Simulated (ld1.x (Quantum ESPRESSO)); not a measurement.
# Pseudopotential generation for La: PAW, PBE

Aim: build the potential from the settings below, then test how well it stands in for the atom: other configurations, scattering, ghost states and the plane-wave cutoff that it needs.

Program: ld1.x (Quantum ESPRESSO) 7.5. Reference atom: PBE, scalar-relativistic, spherical and spin-unpolarised. All values are calculated.

## Step 1: Starting point

The settings as typed:

```json
{"element": "lanthanum (La, Z = 57)", "type": "PAW", "frozen core": "[Kr] 4d10", "valence charge": "11", "reference configuration": "4f0 5s2 5p6 5d1 6s1.5 6p0 (charge +0.5)", "partial waves": "5s (bound): rcut 2.75, rcutus 2.90 bohr; 6s (bound): rcut 2.75, rcutus 2.90 bohr; 5p (bound): rcut 2.55, rcutus 2.80 bohr; 6p (bound, empty): rcut 2.55, rcutus 2.80 bohr; 5d (bound): rcut 1.90, rcutus 2.55 bohr; 5d channel at 0.95 Ry: rcut 1.90, rcutus 2.55 bohr; 4f (bound, empty): rcut 1.20, rcutus 1.65 bohr; 4f channel at 0.6 Ry: rcut 1.20, rcutus 1.65 bohr", "local potential": "all-electron potential smoothed inside 2.00 bohr (lloc = -1)", "core correction": "not asked for", "augmentation charge": "PSQ, inside the norm-conserving radii"}
```

An earlier all-electron run gives the scale for the radii.

All-electron outer shells of the reference configuration (PBE, scalar-relativistic, ld1.x):

| shell | level (eV) | outermost node (bohr) | outermost maximum (bohr) |
| --- | --- | --- | --- |
| 4p | -202.79 | 0.34 | 0.63 |
| 4d | -106.64 | 0.32 | 0.68 |
| 5s | -41.70 | 0.77 | 1.41 |
| 5p | -25.17 | 0.83 | 1.58 |
| 4f | -7.12 | – | 0.75 |
| 6s | -5.94 | 1.86 | 3.69 |
| 5d | -5.69 | 0.95 | 2.19 |
| 6p | -3.30 | 2.19 | 4.69 |

## Step 2: Generation

La.in

```
 &input
   title='La', zed=57., rel=1, dft='PBE', iswitch=3,
   config='[Xe] 4f0 5d1 6s1.5 6p0',
   nld=4, rlderiv=3.15, eminld=-5.0, emaxld=5.0, deld=0.02
 /
 &inputp
   pseudotype=3, lpaw=.true., tm=.true., lloc=-1, rcloc=2.00,
   nlcc=.false.,
   which_augfun='PSQ', rmatch_augfun_nc=.true.,
   file_pseudopw='La.UPF', file_wfcaegen='ae.wfc', file_wfcncgen='nc.wfc', file_beta='beta', file_chi='chi', file_wfcusgen='us.wfc'
 /
8
5S  1  0   2.00   0.00  2.75  2.90  0.0
6S  2  0   1.50   0.00  2.75  2.90  0.0
5P  2  1   6.00   0.00  2.55  2.80  0.0
6P  3  1   0.00   0.00  2.55  2.80  0.0
5D  3  2   1.00   0.00  1.90  2.55  0.0
5D  3  2   0.00   0.95  1.90  2.55  0.0
4F  4  3   0.00   0.00  1.20  1.65  0.0
4F  4  3   0.00   0.60  1.20  1.65  0.0
 &test
   configts(1)='4f0 5s2 5p6 5d1 6s1.5 6p0'
 /
```

Started as:

```
ld1.x < La.in > La.out
```

What the program wrote to La.out (without the banner and most projector matrices):

```text
     Program LD1 v.7.5
     --------------------------- All-electron run ----------------------------

     La
     scalar relativistic calculation

     atomic number is 57.00
     dft =PBE   lsd =0 sic =0 latt =0  beta=0.20 tr2=1.0E-14
     Exchange-correlation= PBE
                           (   1   4   3   4   0   0   0)
     mesh =1253 r(mesh) = 100.17801 a.u. xmin = -7.00 dx = 0.01250
     1 Ry =  13.60569312 eV, c = 137.03599908

     n l     nl                  e(Ry)          e(Ha)          e(eV)
     1 0     1S 1( 2.00)     -2848.4683     -1424.2342    -38755.3860
     2 0     2S 1( 2.00)      -453.6189      -226.8094     -6171.7989
     2 1     2P 1( 6.00)      -406.5654      -203.2827     -5531.6037
     3 0     3S 1( 2.00)       -97.1853       -48.5926     -1322.2730
     3 1     3P 1( 6.00)       -82.1621       -41.0811     -1117.8726
     4 0     4S 1( 2.00)       -19.7894        -9.8947      -269.2482
     4 1     4P 1( 6.00)       -14.9046        -7.4523      -202.7872
     3 2     3D 1(10.00)       -60.5850       -30.2925      -824.3007
     5 0     5S 1( 2.00)        -3.0649        -1.5325       -41.7004
     5 1     5P 1( 6.00)        -1.8501        -0.9251       -25.1722
     4 2     4D 1(10.00)        -7.8376        -3.9188      -106.6359
     4 3     4F 1( 0.00)        -0.5234        -0.2617        -7.1214
     5 2     5D 1( 1.00)        -0.4184        -0.2092        -5.6930
     6 0     6S 1( 1.50)        -0.4369        -0.2185        -5.9446
     6 1     6P 1( 0.00)        -0.2428        -0.1214        -3.3028

     final scf error:  5.1E-15 reached in  24 iterations

     Etot =  -16986.401458 Ry,   -8493.200729 Ha, -231111.765506 eV

     Ekin =   17968.472649 Ry,    8984.236324 Ha,  244473.524746 eV
     Encl =  -41097.001923 Ry,  -20548.500962 Ha, -559153.196442 eV
     Eh   =    6548.175340 Ry,    3274.087670 Ha,   89092.464185 eV
     Exc  =    -406.047523 Ry,    -203.023762 Ha,   -5524.557996 eV

     normalization and overlap integrals

     s(1S/1S) =  1.000000  <r> =   0.0251  <r2> =    0.0009  r(max) =   0.0161
     s(2S/2S) =  1.000000  <r> =   0.1074  <r2> =    0.0136  r(max) =   0.0914
     s(2P/2P) =  1.000000  <r> =   0.0942  <r2> =    0.0108  r(max) =   0.0729
     s(3S/3S) =  1.000000  <r> =   0.2852  <r2> =    0.0929  r(max) =   0.2610
     s(3P/3P) =  1.000000  <r> =   0.2832  <r2> =    0.0930  r(max) =   0.2546
     s(4S/4S) =  1.000000  <r> =   0.6542  <r2> =    0.4826  r(max) =   0.6108
     s(4P/4P) =  1.000000  <r> =   0.6931  <r2> =    0.5459  r(max) =   0.6341
     s(3D/3D) =  1.000000  <r> =   0.2600  <r2> =    0.0797  r(max) =   0.2111
     s(5S/5S) =  1.000000  <r> =   1.5569  <r2> =    2.7213  r(max) =   1.4112
     s(5P/5P) =  1.000000  <r> =   1.8022  <r2> =    3.6775  r(max) =   1.5792
     s(4D/4D) =  1.000000  <r> =   0.7675  <r2> =    0.6830  r(max) =   0.6750
     s(4F/4F) =  1.000000  <r> =   1.1755  <r2> =    1.8474  r(max) =   0.7460
     s(5D/5D) =  1.000000  <r> =   2.8738  <r2> =    9.8081  r(max) =   2.1857
     s(6S/6S) =  1.000000  <r> =   4.2237  <r2> =   20.0604  r(max) =   3.6949
     s(6P/6P) =  1.000000  <r> =   5.4231  <r2> =   33.1911  r(max) =   4.6854

     ------------------------ End of All-electron run ------------------------

     --------------------- Generating PAW atomic setup --------------------

      Generating local potential from pseudized AE potential:
      Matching radius rcloc =   2.0000

      Local pseudo, rcloc= 1.978 Estimated cut-off energy=     6.31 Ry

      Computing core charge for PAW:

       r > 1.14 : true rho core
       r < 1.14 : rho core = a sin(br)/r    a=  14.29  b=   2.38

      Integrated core pseudo-charge :   8.66
      Wfc-us  5S rcutus= 2.878  Estimated cut-off energy=     6.95 Ry
      Wfc-us  6S rcutus= 2.878  Estimated cut-off energy=    14.16 Ry
      Wfc-us  5P rcutus= 2.807  Estimated cut-off energy=    10.87 Ry
      Wfc-us  6P rcutus= 2.807  Estimated cut-off energy=    20.06 Ry
      Wfc-us  5D rcutus= 2.539  Estimated cut-off energy=    17.48 Ry
      Wfc-us  5D rcutus= 2.539  Estimated cut-off energy=    23.08 Ry
      Wfc-us  4F rcutus= 1.660  Estimated cut-off energy=    57.38 Ry
      Wfc-us  4F rcutus= 1.660  Estimated cut-off energy=    85.00 Ry

     Required augmentation: PSQ   radius:    2.900000

     Q pseudized with Bessel functions
     Expected ecutrho=     410.6862 due to l1=  3   l2=  3

     Estimated PAW energy = -457.698781 Ryd

     The PAW screened D coefficients
     4.41189     4.72323     0.00000     0.00000     0.00000     0.00000
     0.00000     0.00000
     4.72323     3.80758     0.00000     0.00000     0.00000     0.00000
     0.00000     0.00000
     0.00000     0.00000     1.02558     1.15663     0.00000     0.00000
     0.00000     0.00000
     0.00000     0.00000     1.15663     0.69016     0.00000     0.00000
     0.00000     0.00000
     0.00000     0.00000     0.00000     0.00000     0.32448     0.31740
     0.00000     0.00000
     0.00000     0.00000     0.00000     0.00000     0.31740     0.32565
     0.00000     0.00000
     0.00000     0.00000     0.00000     0.00000     0.00000     0.00000
    -1.95056    -1.13401
     0.00000     0.00000     0.00000     0.00000     0.00000     0.00000
    -1.13401    -0.80065

     The PAW descreened D coefficients (US)
     3.34219     0.72482     0.00000     0.00000     0.00000     0.00000
     0.00000     0.00000
     0.72482     0.23972     0.00000     0.00000     0.00000     0.00000
     0.00000     0.00000
     0.00000     0.00000     1.83455     0.43600     0.00000     0.00000
     0.00000     0.00000
     0.00000     0.00000     0.43600    -0.87810     0.00000     0.00000
     0.00000     0.00000
     0.00000     0.00000     0.00000     0.00000     0.33243     0.31683
     0.00000     0.00000
     0.00000     0.00000     0.00000     0.00000     0.31683     0.30674
     0.00000     0.00000
     0.00000     0.00000     0.00000     0.00000     0.00000     0.00000
     5.25725     3.27869
     0.00000     0.00000     0.00000     0.00000     0.00000     0.00000
     3.27869     1.75892

     ------------------- End of pseudopotential generation -------------------

     [... the all-electron block is printed once more ...]


     Computing logarithmic derivative in   3.16046
     Computing logarithmic derivative in   3.16046
     Computing the partial wave expansion
     R is outside the sphere for l=    0 j= 0.00
     R is outside the sphere for l=    0 j= 0.00
     R is outside the sphere for l=    1 j= 0.00
     R is outside the sphere for l=    1 j= 0.00
     R is outside the sphere for l=    2 j= 0.00
     R is outside the sphere for l=    2 j= 0.00
     R is outside the sphere for l=    3 j= 0.00
     R is outside the sphere for l=    3 j= 0.00

     ---------------------- Testing the pseudopotential ----------------------

     La
     scalar relativistic calculation

     atomic number is 57.00   valence charge is 11.00
     dft = SLA  PW   PBX  PBC   lsd =0 sic =0 latt =0  beta=0.20 tr2=1.0E-14
     mesh =1253 r(mesh) = 100.17801 xmin = -7.00 dx = 0.01250

     n l     nl             e AE (Ry)        e PS (Ry)    De AE-PS (Ry)
     4 3     4F   1( 0.00)       -0.52342       -0.52339       -0.00003
     1 0     5S   1( 2.00)       -3.06493       -3.06490       -0.00002
     2 1     5P   1( 6.00)       -1.85012       -1.85010       -0.00002
     3 2     5D   1( 1.00)       -0.41843       -0.41842       -0.00001
     2 0     6S   1( 1.50)       -0.43692       -0.43692       -0.00000
     3 1     6P   1( 0.00)       -0.24275       -0.24275       -0.00000

     eps = 5.0E-16  iter =  6

     Etot =  -16986.401458 Ry,   -8493.200729 Ha, -231111.765506 eV
     Etotps =  -457.698779 Ry,    -228.849389 Ha,   -6227.309124 eV

     Ekin =     107.191009 Ry,      53.595505 Ha,    1458.407976 eV
     Encl =    -205.935375 Ry,    -102.967688 Ha,   -2801.893515 eV
     Ehrt =      47.093178 Ry,      23.546589 Ha,     640.735326 eV
     Ecxc =    -406.047591 Ry,    -203.023795 Ha,   -5524.558911 eV

     ---------------------- End of pseudopotential test ----------------------
```

Wall time 2.9 s (1 thread of Neoverse-V1, shared host). This counts the later configuration tests of the new file too.

Partial waves on a coarse radial grid (AE all-electron, PS pseudo):

```
r (bohr)    5d AE   5d PS
   0.145   0.1788  0.0012
   0.290   0.0288  0.0093
   0.435  -0.2071  0.0299
   0.580  -0.2855  0.0667
   0.725  -0.2215  0.1203
   0.870  -0.0853  0.1886
   1.015   0.0705  0.2671
   1.160   0.2178  0.3497
   1.305   0.3441  0.4296
   1.450   0.4454  0.5008
   1.595   0.5218  0.5586
   1.740   0.5757  0.6007
   1.885   0.6104  0.6269
   2.030   0.6295  0.6392
   2.175   0.6361  0.6405
   2.320   0.6331  0.6344
   2.465   0.6231  0.6231
   2.610   0.6078  0.6078
   2.755   0.5889  0.5889
   2.900   0.5674  0.5674
   3.045   0.5444  0.5444
   3.190   0.5205  0.5205
   3.335   0.4962  0.4962
   3.480   0.4719  0.4719
   3.625   0.4478  0.4478
   3.770   0.4240  0.4240
```

## Step 3: Testing the new file in other configurations

La.test.in

```
 &input
   title='La', zed=57., rel=1, dft='PBE', iswitch=2,
   config='[Xe] 4f0 5d1 6s1.5 6p0'
 /
 &test
   file_pseudo='La.UPF', nconf=8,
   configts(1)='4f0 5s2 5p6 5d1 6s1.5 6p0',
   configts(2)='4f0 5s2 5p6 5d1 6s2 6p0',
   configts(3)='4f0 5s2 5p6 5d1 6s1 6p0',
   configts(4)='4f0 5s2 5p6 5d1 6s0 6p0',
   configts(5)='4f0 5s1 5p6 5d1 6s2 6p0',
   configts(6)='4f1 5s2 5p6 5d0 6s1 6p0',
   configts(7)='4f1 5s2 5p6 5d0 6s2 6p0',
   configts(8)='4f0 5s2 5p6 5d0 6s0 6p0'
 /
```

Started as:

```
ld1.x < La.test.in > La.test.out
```

La.test.out, the pseudopotential blocks:

```text
     ---------------------- Testing the pseudopotential ----------------------

     La
     scalar relativistic calculation

     atomic number is 57.00   valence charge is 11.00
     dft =SLA  PW   PBX  PBC   lsd =0 sic =0 latt =0  beta=0.20 tr2=1.0E-14
     mesh =1253 r(mesh) = 100.17801 xmin = -7.00 dx = 0.01250

     n l     nl             e AE (Ry)        e PS (Ry)    De AE-PS (Ry)
     4 3     4F   1( 0.00)       -0.52342       -0.52339       -0.00003
     1 0     5S   1( 2.00)       -3.06493       -3.06490       -0.00002
     2 1     5P   1( 6.00)       -1.85012       -1.85010       -0.00002
     3 2     5D   1( 1.00)       -0.41843       -0.41842       -0.00001
     2 0     6S   1( 1.50)       -0.43692       -0.43692       -0.00000
     3 1     6P   1( 0.00)       -0.24275       -0.24275       -0.00000

     eps = 5.0E-16  iter =  6

     Etot =  -16986.401458 Ry,   -8493.200729 Ha, -231111.765506 eV
     Etotps =  -457.698779 Ry,    -228.849389 Ha,   -6227.309124 eV

     Ekin =     107.191009 Ry,      53.595505 Ha,    1458.407976 eV
     Encl =    -205.935375 Ry,    -102.967688 Ha,   -2801.893515 eV
     Ehrt =      47.093178 Ry,      23.546589 Ha,     640.735326 eV
     Ecxc =    -406.047591 Ry,    -203.023795 Ha,   -5524.558911 eV

     ---------------------- End of pseudopotential test ----------------------

     ---------------------- Testing the pseudopotential ----------------------

     La
     [...]
     n l     nl             e AE (Ry)        e PS (Ry)    De AE-PS (Ry)
     4 3     4F   1( 0.00)       -0.31936       -0.31829       -0.00107
     1 0     5S   1( 2.00)       -2.86085       -2.86033       -0.00051
     2 1     5P   1( 6.00)       -1.64638       -1.64593       -0.00045
     3 2     5D   1( 1.00)       -0.22713       -0.22695       -0.00018
     2 0     6S   1( 2.00)       -0.27043       -0.27045        0.00002
     3 1     6P   1( 0.00)       -0.09935       -0.09930       -0.00005

     eps = 9.8E-15  iter = 12

     Etot =  -16986.577802 Ry,   -8493.288901 Ha, -231114.164785 eV
     Etotps =  -457.875164 Ry,    -228.937582 Ha,   -6229.708975 eV
     dEtot_ae =      -0.176344 Ry
     dEtot_ps =      -0.176386 Ry,   Delta E=       0.000042 Ry

     [...]
     ---------------------- End of pseudopotential test ----------------------

     ---------------------- Testing the pseudopotential ----------------------

     La
     [...]
     n l     nl             e AE (Ry)        e PS (Ry)    De AE-PS (Ry)
     4 3     4F   1( 0.00)       -0.74720       -0.74851        0.00132
     1 0     5S   1( 2.00)       -3.28849       -3.28905        0.00056
     2 1     5P   1( 6.00)       -2.07272       -2.07318        0.00047
     3 2     5D   1( 1.00)       -0.62537       -0.62556        0.00018
     2 0     6S   1( 1.00)       -0.61322       -0.61317       -0.00005
     3 1     6P   1( 0.00)       -0.39689       -0.39696        0.00007

     eps = 9.2E-15  iter = 11

     Etot =  -16986.139335 Ry,   -8493.069668 Ha, -231108.199143 eV
     Etotps =  -457.436630 Ry,    -228.718315 Ha,   -6223.742406 eV
     dEtot_ae =       0.262123 Ry
     dEtot_ps =       0.262149 Ry,   Delta E=      -0.000026 Ry

     [...]
     ---------------------- End of pseudopotential test ----------------------

     ---------------------- Testing the pseudopotential ----------------------

     La
     [...]
     n l     nl             e AE (Ry)        e PS (Ry)    De AE-PS (Ry)
     4 3     4F   1( 0.00)       -1.24715       -1.25265        0.00550  !
     1 0     5S   1( 2.00)       -3.78679       -3.78877        0.00198
     2 1     5P   1( 6.00)       -2.56638       -2.56779        0.00141
     3 2     5D   1( 1.00)       -1.08028       -1.08073        0.00045
     2 0     6S   1( 0.00)       -0.99383       -0.99376       -0.00007
     3 1     6P   1( 0.00)       -0.73101       -0.73119        0.00017

     eps = 4.3E-15  iter =  9

     Etot =  -16985.339045 Ry,   -8492.669523 Ha, -231097.310637 eV
     Etotps =  -456.636308 Ry,    -228.318154 Ha,   -6212.853472 eV
     dEtot_ae =       1.062413 Ry
     dEtot_ps =       1.062471 Ry,   Delta E=      -0.000058 Ry

     [...]
     ---------------------- End of pseudopotential test ----------------------
```

4 tests gave no usable energy difference (4f0 5s1 5p6 5d1 6s2 6p0; 4f1 5s2 5p6 5d0 6s1 6p0; 4f1 5s2 5p6 5d0 6s2 6p0; 4f0 5s2 5p6 5d0 6s0 6p0); the test run stopped with "negative rho".

Excitation and ionisation energies from 4f0 5s2 5p6 5d1 6s1.5 6p0, with the error of the potential. The frozen-core shift comes from a second all-electron run, not shown, with the core orbitals held at their reference shape; it is that run's ΔE less the relaxed one.

| valence configuration | charge | ΔE all-electron (eV) | error AE − PS (meV) | frozen-core shift (meV) |
| --- | --- | --- | --- | --- |
| 4f0 5s2 5p6 5d1 6s2 6p0 | 0 | -2.399 | +0.6 | -0.4 |
| 4f0 5s2 5p6 5d1 6s1 6p0 | +1 | 3.566 | -0.4 | +0.5 |
| 4f0 5s2 5p6 5d1 6s0 6p0 | +2 | 14.455 | -0.8 | +2.0 |

## Step 4: Logarithmic derivatives

Taken from the files of the generation run. The phase is arctan(r·u′/u) with u = r·R, unwrapped, with energies in Ry. A pole is an energy at which the radial function vanishes at the test radius. The pseudo phase is shifted by a multiple of π to meet the all-electron one at the reference energy. Levels narrower than the energy grid can be missing from the poles. Left out: p, where the overlap operator is not positive , so their phases aren't trusted. The last column is the largest difference on the grid between −1 and +1 Ry.

| channel | radius (bohr) | reference (Ry) | poles AE | poles PS | window around the reference with phases within 0.05 rad (Ry) | largest difference near zero (rad) |
| --- | --- | --- | --- | --- | --- | --- |
| s | 3.16 | -0.44 | -3.00, 2.21 | -3.00, 1.70, 3.26 | below 1.6 | 0.018 |
| d | 3.16 | -0.42 | 0.28 | 0.28 | the whole range | 0.000 |
| f | 3.16 | -0.52 | -0.47, 2.73 | -0.47, 2.74 | below 4.7 | 0.000 |

Phases (rad) along the scan:

```
E (Ry)    s AE    s PS    d AE    d PS
 -5.00   1.405   1.405   1.422   1.421
 -4.48   1.390   1.390   1.412   1.412
 -3.96   1.365   1.365   1.400   1.400
 -3.44   1.297   1.297   1.385   1.385
 -2.92  -1.652  -1.652   1.365   1.365
 -2.40  -1.773  -1.773   1.336   1.335
 -1.88  -1.832  -1.832   1.288   1.288
 -1.36  -1.913  -1.913   1.192   1.192
 -0.84  -2.074  -2.074   0.843   0.843
 -0.32  -2.577  -2.577  -1.069  -1.069
  0.20  -3.889  -3.898  -1.542  -1.542
  0.72  -4.415  -4.428  -1.682  -1.682
  1.24  -4.581  -4.606  -1.795  -1.795
  1.76  -4.664  -4.729  -1.981  -1.982
  2.28  -4.719  -7.098  -2.601  -2.614
  2.80  -4.763  -7.795  -4.019  -4.041
  3.32  -4.808  -7.859  -4.432  -4.444
  3.84  -4.861  -7.900  -4.567  -4.577
  4.36  -4.944  -7.936  -4.636  -4.647
  4.88  -5.123  -7.977  -4.682  -4.696
```

## Step 5: Cutoff and ghost test in a Bessel basis

A separate test, outside the generator: the pseudo-atom's Hamiltonian at the reference potential is diagonalised in spherical Bessel functions j_l(qr) that vanish at 20 bohr, with q² up to the cutoff.

No cutoffs are read. The overlap operator is not positive in p (lowest eigenvalue -0.062), so the test is not defined there. The ghost test is not conclusive.

## Step 6: Results

| quantity | value |
| --- | --- |
| cutoffs | not determined |
| bound ghosts | not determined |
| largest test error (AE − PS) | -0.8 meV, for 4f0 5s2 5p6 5d1 6s0 6p0 (4 tests unsolved) |
| largest phase difference near zero energy, channels read | 0.018 rad |
| lowest eigenvalue of the overlap (Bessel basis) | -0.062 (p) |
| density cutoff estimated by the generator | 411 Ry |

The overlap operator is not positive definite in p, so a plane-wave run would break down once the basis is large enough. The worst unpolarised test, 4f0 5s2 5p6 5d1 6s0 6p0, is off by 0.8 meV on 14.5 eV; by total energies transferability rates as very good where solved. The test run broke off, so later configurations gave nothing; the verdict rests on few tests. No cutoffs are read. Ghosts could not be judged. Near zero energy the phases of the channels with partial waves that could be evaluated agree within 0.018 rad. These are tests on the free atom; a crystal test is still owed.
